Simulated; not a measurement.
# FeSi (Pm-3m): seeking the equilibrium cell

Aim: the volume at which the pressure of FeSi (Pm-3m) vanishes.

Method: DFT PBE, scalar-relativistic, plane waves, PAW.

These runs use a low cutoff (300 eV) and a coarse mesh on purpose, to show what cheap settings give: their numbers aren't properties of the material.

## (1) The structure to begin with

It takes space group Pm-3m (No. 221, cubic). The conventional cell has a = 2.661 Å, b = 2.661 Å, c = 2.661 Å, α = 90.00°, β = 90.00°, γ = 90.00°. Fe (site symmetry m-3m) has 8 Si at 2.30 Å as nearest neighbours. Si (site symmetry m-3m) is surrounded by 8 Fe at 2.30 Å.

Structure file:

```
CELL_PARAMETERS angstrom
2.66100 0.00000 0.00000
0.00000 2.66100 0.00000
0.00000 0.00000 2.66100
ATOMIC_POSITIONS crystal
Fe 0.50000 0.50000 0.50000
Si 0.00000 0.00000 0.00000
```

Starting moments: Fe 2.50 μB.

## (2) First run, at the start cell

Contents of input.yaml:

```yaml
crystal:
  lattice:
    - [2.661, 0.0, 0.0]
    - [0.0, 2.661, 0.0]
    - [0.0, 0.0, 2.661]
  atoms:
    - { symbol: Fe, position: [0.5, 0.5, 0.5], spin: 2.5 }
    - { symbol: Si, position: [0.0, 0.0, 0.0] }
basis:
  ecutwfc: 300
  ecutrho_ratio: 4
kpoints:
  mp_grid: { grid: [6, 6, 6] }
hamiltonian:
  xc: pbe
scf:
  occupations: { method: gaussian, width: 0.05 }
output:
  forces: true
  stress: true
  eigenvalues: true
  populations: true
magnetization:
  spin_polarized: true
```

The run is started by

```console
dft run input.yaml --threads 1 --pin off --max-ram 2560MiB --backend cpu --events-out ev --progress --plain --runs-dir out
```

The log of the run:

```text
Warning: basis.ecutwfc = 300 eV is below the records' recommended 420 eV, and the density's cutoff is lower with it unless basis.ecutrho_ratio is high enough to keep the records' density cutoff: compare with a run at a higher cutoff
Warning: basis.ecutrho_ratio = 4 (ecutrho = 1200 eV) is below the records' recommended 1680 eV
Warning: RAYON_NUM_THREADS=1 ignored (pool sized by the plan → 1); use --threads N
Engine: dft, x86_64-unknown-linux-gnu
Pseudopotentials: kind: paw
Pseudopotential: Fe, paw, valence charge 16, recommended cutoff 420 eV (normal), Fe.paw
Pseudopotential: Si, paw, valence charge 4, recommended cutoff 420 eV (normal), Si.paw
Functional definition: PBE
  parameter kappa = 0.804
  parameter beta = 0.06672455060314922
  exchange = pbe_x(kappa = kappa, mu = beta*pi^2/3)
  correlation = pbe_c(beta = beta)
Crystal: 2 atoms, lattice volume = 18.842 Å³
Basis set: ecut = 300 eV, 251 PW (Γ), exchange–correlation on 32×32×32 points (8 copies of the dense FFT grid, shifted against one another)
Bands: 16, of which v1, the nominal top of the filled ones, is band 10 counted from 1 (9 counted from 0)
Symmetry: 48 space group operations
Space group: Pm-3m (ITA 221), of the structure as read, at distance tolerance 2.7e-5 Å
Magnetic group: BNS 221.92 (UNI 1594), of the structure as read, at distance tolerance 2.7e-5 Å
k-points: 20 of 216
Non-local potential: Fe, projectors of the file, l = 0: 3, l = 1: 2, l = 2: 3, l = 3: 1
Non-local potential: Si, projectors of the file, l = 0: 2, l = 1: 2, l = 2: 2
PAW form: soft (Blöchl's): semilocal exchange-correlation on the pseudo side does not see the compensation charge
PAW one-centre angular grid: Fe, 590 points (default); XC on 64 Gauss nodes
PAW one-centre angular grid: Si, 110 points (default); XC on 64 Gauss nodes
Initial density: superposition of atomic densities (chi_scale 0.1, normalization cell)
Starting moments: Σ|m| = 2.5 μB on 1 of 2 sites
Initial wavefunctions: pseudopotential atomic-orbital guess
Functional: x = pbe(κ = 0.804, μ = 0.2195149727645171), c = pbe(β = 0.06672455060314922)
SCF iter   1: F=—  HF=-5116.915330 eV  |F-HF|=—  |Δ(HF+E_count)|=         —  Δρ=2.88e-1 (↑2.88e-1 ↓1.34e-1)  dr2=3.77e0  dr2_m=7.32e0  M=0.065 μB ∫|m|=0.164 μB  β_m=0.30  ethr=3.10e-3  ⟨swp⟩=4.4  Hψ=2977  notcnv=0
Mixer restart at iter 1: flushing history
preconditioner: auto → none  [metal: Δε(μ)=0.055 eV  Ē_g=11.484 eV  σ=0.050 eV  W_gap=0.49  n_scr=6 (ndim 8)  ℏωp=29.6 eV  f_vac=0.000  D(μ)=0.45/eV (n_scr^D=0)  sad-step TF]
SCF iter   2: F=—  HF=-5114.812286 eV  |F-HF|=—  |Δ(HF+E_count)|=         —  Δρ=1.52e-1 (↑1.48e-1 ↓1.52e-1)  dr2=2.18e-1  dr2_m=3.79e0  M=0.019 μB ∫|m|=0.133 μB  β_m=0.30  ethr=3.10e-3  ⟨swp⟩=2.5  Hψ=1492  notcnv=0  defer=60
Mixer restart at iter 2: flushing history
SCF iter   3: F=—  HF=-5115.359730 eV  |F-HF|=—  |Δ(HF+E_count)|=   5.47e-1  Δρ=1.16e-1 (↑9.63e-2 ↓1.16e-1)  dr2=1.91e-1  dr2_m=1.90e0  M=0.025 μB ∫|m|=0.112 μB  β_m=0.65  ethr=1.09e-3  ⟨swp⟩=2.0  Hψ=989  notcnv=0  defer=59
SCF iter   4: F=—  HF=-5116.904891 eV  |F-HF|=—  |Δ(HF+E_count)|=    1.55e0  Δρ=6.23e-2 (↑6.23e-2 ↓4.96e-2)  dr2=1.74e0  dr2_m=7.29e-3  M=-0.008 μB ∫|m|=0.023 μB  β_m=0.45  ethr=9.57e-4  ⟨swp⟩=3.1  Hψ=1501  notcnv=0  defer=57
SCF iter   5: F=—  HF=-5116.497429 eV  |F-HF|=—  |Δ(HF+E_count)|=   4.07e-1  Δρ=1.54e-2 (↑1.54e-2 ↓3.94e-3)  dr2=3.69e-2  dr2_m=1.00e-2  M=0.095 μB ∫|m|=0.125 μB  β_m=0.69  ethr=9.57e-4  ⟨swp⟩=2.6  Hψ=1569  notcnv=0  defer=51
SCF iter   6: F=—  HF=-5116.520908 eV  |F-HF|=—  |Δ(HF+E_count)|=   2.35e-2  Δρ=1.36e-2 (↑1.36e-2 ↓3.30e-3)  dr2=4.13e-2  dr2_m=5.40e-3  M=0.126 μB ∫|m|=0.167 μB  β_m=0.84  ethr=1.85e-4  ⟨swp⟩=1.3  Hψ=806  notcnv=0  defer=48
SCF iter   7: F=—  HF=-5116.531766 eV  |F-HF|=—  |Δ(HF+E_count)|=   1.09e-2  Δρ=2.83e-3 (↑2.83e-3 ↓2.33e-3)  dr2=4.05e-3  dr2_m=2.62e-5  M=0.129 μB ∫|m|=0.179 μB  β_m=0.89  ethr=1.85e-4  ⟨swp⟩=2.1  Hψ=925  notcnv=0  defer=48
SCF iter   8: F=—  HF=-5116.532407 eV  |F-HF|=—  |Δ(HF+E_count)|=   6.40e-4  Δρ=9.37e-5 (↑6.35e-5 ↓9.37e-5)  dr2=8.12e-7  dr2_m=1.44e-7  M=0.129 μB ∫|m|=0.180 μB  β_m=0.94  ethr=2.02e-5  ⟨swp⟩=2.2  Hψ=988  notcnv=0  defer=48
SCF iter   9: F=—  HF=-5116.532417 eV  |F-HF|=—  |Δ(HF+E_count)|=   1.00e-5  Δρ=8.47e-5 (↑8.47e-5 ↓1.53e-5)  dr2=1.16e-6  dr2_m=3.02e-7  M=0.129 μB ∫|m|=0.181 μB  β_m=0.84  ethr=4.06e-9  ⟨swp⟩=2.1  Hψ=1100  notcnv=0  defer=48
SCF iter  10: F=—  HF=-5116.532417 eV  |F-HF|=—  |Δ(HF+E_count)|=   1.89e-7  Δρ=2.93e-5 (↑2.93e-5 ↓5.13e-6)  dr2=1.01e-7  dr2_m=4.21e-8  M=0.129 μB ∫|m|=0.181 μB  β_m=0.92  ethr=4.06e-9  ⟨swp⟩=2.0  Hψ=778  notcnv=0  defer=48
SCF iter  11: F=—  HF=-5116.532417 eV  |F-HF|=—  |Δ(HF+E_count)|=   2.30e-8  Δρ=5.41e-6 (↑5.41e-6 ↓1.45e-6)  dr2=2.98e-9  dr2_m=1.89e-9  M=0.129 μB ∫|m|=0.181 μB  β_m=0.92  ethr=5.05e-10  ⟨swp⟩=2.0  Hψ=755  notcnv=0  defer=48
SCF iter  12: F=—  HF=-5116.532417 eV  |F-HF|=—  |Δ(HF+E_count)|=  9.02e-10  Δρ=3.05e-7 (↑2.32e-7 ↓3.05e-7)  dr2=8.36e-13  dr2_m=1.23e-11  M=0.129 μB ∫|m|=0.181 μB  β_m=0.96  ethr=1.49e-11  ⟨swp⟩=2.0  Hψ=794  notcnv=0  defer=48
SCF iter  13: F=-5116.532417 eV  HF=-5116.532417 eV  |F-HF|=9.09e-13  |Δ(HF+E_count)|=    0.00e0  Δρ=7.67e-8 (↑7.67e-8 ↓3.62e-8)  dr2=3.35e-13  dr2_m=5.44e-13  M=0.129 μB ∫|m|=0.181 μB  ethr=1.00e-12  ⟨swp⟩=5.4  Hψ=2069  notcnv=0
SCF 1 converged in 13 iterations: F = -5116.532417 eV  dr2 = 3.35e-13
SCF converged after 13 iterations
Magnetization: 0.1294 μB (10.0647 up, 9.9353 down)
Absolute magnetization: 0.1805 μB (∫|ρ↑−ρ↓|, with the PAW one-centre terms)
Spin contamination: 0.0009 ħ² per cell (⟨S²⟩ above its minimum at these occupations)
Per-site moments (μB) at R_I (Å): [(0.1535348466574085, 0.9506036097815365), (-0.009702961745997205, 0.9506036097815365)]
Free energy (F): -5116.532417 eV
Harris-Foulkes:  -5116.532417 eV  (|F-HF|=9.09e-13)
Internal energy: -5116.532056 eV  (E = F + TS)
E sigma→0 (E₀):  -5116.532236 eV
Entropy (-TS):   -0.000361 eV (-0.181 meV/atom)
Fermi energy:    20.847689 eV
--- Per-component energies (eV) ---
  E_band       = -137.857481
  E_kinetic    = 413.821208
  E_local      = -2417.363384  (includes V_loc(G=0)·N_el)
  E_nonlocal   = 248.004646
  E_hartree    = 1071.624689
  E_xc         = -180.129982
  E_vxc        = -208.129834  (∫ρ·V_xc dr)
  E_paw        = -1886.662907  (= ΣΔE_a)
  E_vpaw       = -317.442811  (= ΣTr[D̂ρ^β])
  E_aug_tail   = 0.003280  (compensation charges beyond the density's cutoff)
  E_ewald      = -2365.829605
  E_smearing   = -0.000361  (= −TS)
  E_closure    = 0.000000  (closes the sum)
  Σ components = -5116.532417   (vs F -5116.532417, Δ=0.00e0)
--- Forces (eV/Å), atoms counted from 1 ---
  atom   1  Fe     0.00000000    -0.00000000     0.00000000
  atom   2  Si    -0.00000000    -0.00000000    -0.00000000
  max |Σ_I F_I| component: 4.81e-29 eV/Å
--- Stress (GPa, compression-positive) ---
       34.043641       0.000000       0.000000
        0.000000      34.043641       0.000000
        0.000000       0.000000      34.043641
  P = ⅓ Tr σ = 34.0436 GPa (340.436 kbar)
--- Band table (eV; the first three rows and the last of 40) ---
  k-point 0 ↑: bands = ["-66.7286", "-32.7721", "-32.7721", "-32.7721", "5.4304", "16.1480", "16.1480", "19.6824", "19.6824", "19.6824", "24.3412", "24.3412", "24.3412", "29.0422", "29.0422", "36.0921"]
  k-point 1 ↑: bands = ["-66.7247", "-32.8048", "-32.7625", "-32.7625", "6.0286", "15.7494", "16.4012", "19.1424", "19.1424", "19.7755", "22.2114", "25.3988", "25.3988", "28.6162", "31.2477", "37.8850"]
  k-point 2 ↑: bands = ["-66.7174", "-32.8789", "-32.7566", "-32.7566", "7.7377", "13.6499", "16.9501", "18.3188", "18.3188", "19.8803", "21.0295", "27.6399", "27.7334", "27.7334", "33.3092", "34.3879"]
  k-point 19 ↓: bands = ["-66.4957", "-32.6909", "-32.6909", "-32.6909", "13.9905", "13.9905", "13.9905", "19.8667", "21.0405", "21.0405", "22.2949", "22.2949", "22.2949", "25.7234", "25.7234", "25.7234"]
--- Löwdin populations: 2 sites ---
  site symbol       q [e]    m [muB]
     0     Fe     15.9372     0.1529
     1     Si      3.7931    -0.0158
  spilling = 0.013488 (of n_electrons = 20.000000)
```

Wall time 1.9 s (1 thread of Intel Xeon Platinum 8259CL at 2.50GHz (Skylake/Cascade Lake), shared host); peak memory 0.35 GiB.

Result: volume 9.421 Å³/atom, pressure 34.04 GPa, metallic, moments in the atoms' spheres Fe 0.15 μB.

## (3) Next volume, run 2

Changes to input.yaml since step 2:

```diff
@@ -2,7 +2,7 @@
   lattice:
-    - [2.661, 0.0, 0.0]
-    - [0.0, 2.661, 0.0]
-    - [0.0, 0.0, 2.661]
+    - [2.763445361, 0.0, 0.0]
+    - [0.0, 2.763445361, 0.0]
+    - [0.0, 0.0, 2.763445361]
   atoms:
-    - { symbol: Fe, position: [0.5, 0.5, 0.5], spin: 2.5 }
+    - { symbol: Fe, position: [0.5, 0.5, 0.5], spin: 0.17 }
     - { symbol: Si, position: [0.0, 0.0, 0.0] }
```

The run is started by

```console
dft run input.yaml --threads 1 --pin off --max-ram 2560MiB --backend cpu --events-out ev --progress --plain --runs-dir out
```

The log of the run:

```text
Warning: basis.ecutwfc = 300 eV is below the records' recommended 420 eV, and the density's cutoff is lower with it unless basis.ecutrho_ratio is high enough to keep the records' density cutoff: compare with a run at a higher cutoff
Warning: basis.ecutrho_ratio = 4 (ecutrho = 1200 eV) is below the records' recommended 1680 eV
Warning: RAYON_NUM_THREADS=1 ignored (pool sized by the plan → 1); use --threads N
[... 9 set-up lines as earlier in the session ...]
Crystal: 2 atoms, lattice volume = 21.103 Å³
Basis set: ecut = 300 eV, 251 PW (Γ), exchange–correlation on 32×32×32 points (8 copies of the dense FFT grid, shifted against one another)
Bands: 15, of which v1, the nominal top of the filled ones, is band 10 counted from 1 (9 counted from 0)
[... 1 set-up line as earlier in the session ...]
Space group: Pm-3m (ITA 221), of the structure as read, at distance tolerance 2.8e-5 Å
Magnetic group: BNS 221.92 (UNI 1594), of the structure as read, at distance tolerance 2.8e-5 Å
k-points: 20 of 216
[... 6 set-up lines as earlier in the session ...]
Starting moments: Σ|m| = 0.17 μB on 1 of 2 sites
[... 2 set-up lines as earlier in the session ...]
SCF iter   1: F=—  HF=-5116.181463 eV  |F-HF|=—  |Δ(HF+E_count)|=         —  Δρ=7.89e-2 (↑7.89e-2 ↓5.78e-2)  dr2=2.29e0  dr2_m=2.98e-2  M=0.009 μB ∫|m|=0.023 μB  β_m=0.30  ethr=3.10e-3  ⟨swp⟩=4.2  Hψ=2794  notcnv=0
Mixer restart at iter 1: flushing history
preconditioner: auto → none  [insulator: Δε(μ)=0.054 eV  Ē_g=9.367 eV  σ=0.050 eV  W_gap=0.53  n_scr=6 (ndim 8)  ℏωp=28.0 eV  f_vac=0.000  D(μ)=0.52/eV (n_scr^D=0)  ε∞_Penn≈9.9]
SCF iter   2: F=—  HF=-5114.857692 eV  |F-HF|=—  |Δ(HF+E_count)|=    1.32e0  Δρ=4.47e-2 (↑4.09e-2 ↓4.47e-2)  dr2=1.38e0  dr2_m=1.29e-3  M=0.078 μB ∫|m|=0.102 μB  β_m=0.25  ethr=3.10e-3  ⟨swp⟩=2.3  Hψ=1467  notcnv=0  defer=40
SCF iter   3: F=—  HF=-5115.529588 eV  |F-HF|=—  |Δ(HF+E_count)|=   6.72e-1  Δρ=2.31e-2 (↑1.92e-2 ↓2.31e-2)  dr2=1.67e-1  dr2_m=1.68e-2  M=0.007 μB ∫|m|=0.013 μB  β_m=0.32  ethr=3.10e-3  ⟨swp⟩=2.3  Hψ=1089  notcnv=0  defer=29
SCF iter   4: F=—  HF=-5116.299780 eV  |F-HF|=—  |Δ(HF+E_count)|=   7.70e-1  Δρ=1.40e-2 (↑8.12e-3 ↓1.40e-2)  dr2=7.71e-2  dr2_m=8.36e-3  M=-0.047 μB ∫|m|=0.059 μB  β_m=0.56  ethr=8.33e-4  ⟨swp⟩=2.1  Hψ=1039  notcnv=0  defer=28
SCF iter   5: F=—  HF=-5116.743310 eV  |F-HF|=—  |Δ(HF+E_count)|=   4.44e-1  Δρ=3.78e-3 (↑3.78e-3 ↓2.02e-3)  dr2=6.20e-3  dr2_m=2.63e-4  M=-0.074 μB ∫|m|=0.113 μB  β_m=0.64  ethr=3.85e-4  ⟨swp⟩=2.9  Hψ=1223  notcnv=0  defer=28
SCF iter   6: F=—  HF=-5116.754084 eV  |F-HF|=—  |Δ(HF+E_count)|=   1.08e-2  Δρ=3.22e-3 (↑3.22e-3 ↓2.46e-3)  dr2=5.88e-3  dr2_m=3.27e-5  M=-0.074 μB ∫|m|=0.114 μB  β_m=0.82  ethr=3.10e-5  ⟨swp⟩=1.6  Hψ=797  notcnv=0  defer=27
SCF iter   7: F=—  HF=-5116.756377 eV  |F-HF|=—  |Δ(HF+E_count)|=   2.29e-3  Δρ=3.13e-4 (↑3.13e-4 ↓1.73e-4)  dr2=4.16e-5  dr2_m=1.19e-6  M=-0.074 μB ∫|m|=0.114 μB  β_m=0.91  ethr=2.94e-5  ⟨swp⟩=2.0  Hψ=917  notcnv=0  defer=27
SCF iter   8: F=—  HF=-5116.756392 eV  |F-HF|=—  |Δ(HF+E_count)|=   1.46e-5  Δρ=9.07e-5 (↑9.07e-5 ↓1.48e-5)  dr2=2.00e-6  dr2_m=3.53e-7  M=-0.074 μB ∫|m|=0.113 μB  β_m=0.95  ethr=2.08e-7  ⟨swp⟩=2.2  Hψ=852  notcnv=0  defer=27
SCF iter   9: F=—  HF=-5116.756392 eV  |F-HF|=—  |Δ(HF+E_count)|=   3.71e-7  Δρ=3.29e-5 (↑5.76e-6 ↓3.29e-5)  dr2=1.48e-7  dr2_m=6.89e-8  M=-0.074 μB ∫|m|=0.113 μB  β_m=0.97  ethr=9.98e-9  ⟨swp⟩=2.4  Hψ=875  notcnv=0  defer=27
SCF iter  10: F=—  HF=-5116.756392 eV  |F-HF|=—  |Δ(HF+E_count)|=   2.60e-8  Δρ=9.74e-6 (↑9.74e-6 ↓6.17e-6)  dr2=3.70e-9  dr2_m=1.20e-8  M=-0.074 μB ∫|m|=0.113 μB  β_m=0.99  ethr=7.40e-10  ⟨swp⟩=2.1  Hψ=766  notcnv=0  defer=27
SCF iter  11: F=—  HF=-5116.756392 eV  |F-HF|=—  |Δ(HF+E_count)|=   1.38e-9  Δρ=2.64e-6 (↑1.33e-6 ↓2.64e-6)  dr2=2.92e-9  dr2_m=9.19e-11  M=-0.074 μB ∫|m|=0.113 μB  β_m=0.87  ethr=1.85e-11  ⟨swp⟩=2.1  Hψ=864  notcnv=0  defer=27
SCF iter  12: F=-5116.756392 eV  HF=-5116.756392 eV  |F-HF|=2.73e-12  |Δ(HF+E_count)|=  2.64e-11  Δρ=1.03e-7 (↑6.42e-8 ↓1.03e-7)  dr2=5.31e-12  dr2_m=1.23e-13  M=-0.074 μB ∫|m|=0.113 μB  ethr=1.46e-11  ⟨swp⟩=4.2  Hψ=1902  notcnv=0
SCF 1 converged in 12 iterations: F = -5116.756392 eV  dr2 = 5.31e-12
SCF converged after 12 iterations
Magnetization: -0.0741 μB (9.9630 up, 10.0370 down)
Absolute magnetization: 0.1131 μB (∫|ρ↑−ρ↓|, with the PAW one-centre terms)
Spin contamination: 0.0004 ħ² per cell (⟨S²⟩ above its minimum at these occupations)
Per-site moments (μB) at R_I (Å): [(-0.09270137750773565, 0.987200727395957), (0.007621774512142463, 0.987200727395957)]
Free energy (F): -5116.756392 eV
Harris-Foulkes:  -5116.756392 eV  (|F-HF|=2.73e-12)
Internal energy: -5116.755618 eV  (E = F + TS)
E sigma→0 (E₀):  -5116.756005 eV
Entropy (-TS):   -0.000775 eV (-0.387 meV/atom)
Fermi energy:    18.193995 eV
--- Per-component energies (eV) ---
  E_band       = -181.714461
  E_kinetic    = 405.560258
  E_local      = -2543.472588  (includes V_loc(G=0)·N_el)
  E_nonlocal   = 248.210311
  E_hartree    = 1114.558757
  E_xc         = -177.468145
  E_vxc        = -204.548002  (∫ρ·V_xc dr)
  E_paw        = -1886.023304  (= ΣΔE_a)
  E_vpaw       = -316.585395  (= ΣTr[D̂ρ^β])
  E_aug_tail   = 0.003592  (compensation charges beyond the density's cutoff)
  E_ewald      = -2278.124499
  E_smearing   = -0.000775  (= −TS)
  E_closure    = -0.000000  (closes the sum)
  Σ components = -5116.756392   (vs F -5116.756392, Δ=0.00e0)
--- Forces (eV/Å), atoms counted from 1 ---
  atom   1  Fe     0.00000000     0.00000000    -0.00000000
  atom   2  Si    -0.00000000     0.00000000    -0.00000000
  max |Σ_I F_I| component: 9.99e-30 eV/Å
--- Stress (GPa, compression-positive) ---
        1.794247       0.000000       0.000000
       -0.000000       1.794247       0.000000
        0.000000       0.000000       1.794247
  P = ⅓ Tr σ = 1.7942 GPa (17.942 kbar)
--- Band table (eV; the first three rows and the last of 40) ---
  k-point 0 ↑: bands = ["-68.9839", "-35.0301", "-35.0301", "-35.0301", "3.9218", "14.4869", "14.4869", "17.3553", "17.3553", "17.3553", "21.4219", "21.4219", "21.4219", "26.2195", "26.2195"]
  k-point 1 ↑: bands = ["-68.9816", "-35.0532", "-35.0271", "-35.0271", "4.4677", "13.9999", "14.6955", "16.8518", "16.8518", "17.4036", "19.4905", "22.3856", "22.3856", "25.9014", "28.0956"]
  k-point 2 ↑: bands = ["-68.9770", "-35.0989", "-35.0192", "-35.0192", "6.0352", "11.7781", "15.1750", "16.1548", "16.1548", "17.5076", "18.5321", "24.5306", "24.5306", "25.1672", "29.6918"]
  k-point 19 ↓: bands = ["-69.0731", "-35.2201", "-35.2201", "-35.2201", "12.1914", "12.1914", "12.1914", "16.6484", "18.1514", "18.1514", "19.8289", "19.8289", "19.8289", "22.5031", "22.5031"]
--- Löwdin populations: 2 sites ---
  site symbol       q [e]    m [muB]
     0     Fe     15.8536    -0.0928
     1     Si      3.8923     0.0136
  spilling = 0.012703 (of n_electrons = 20.000000)
```

Run time: 1.9 s. Hardware: 1 thread of Intel Xeon Platinum 8259CL at 2.50GHz (Skylake/Cascade Lake), shared host; peak memory 0.34 GiB.

Result: volume 10.552 Å³/atom, pressure 1.79 GPa, metallic, moments in the atoms' spheres Fe -0.09 μB.

[end of part 1 of 2]
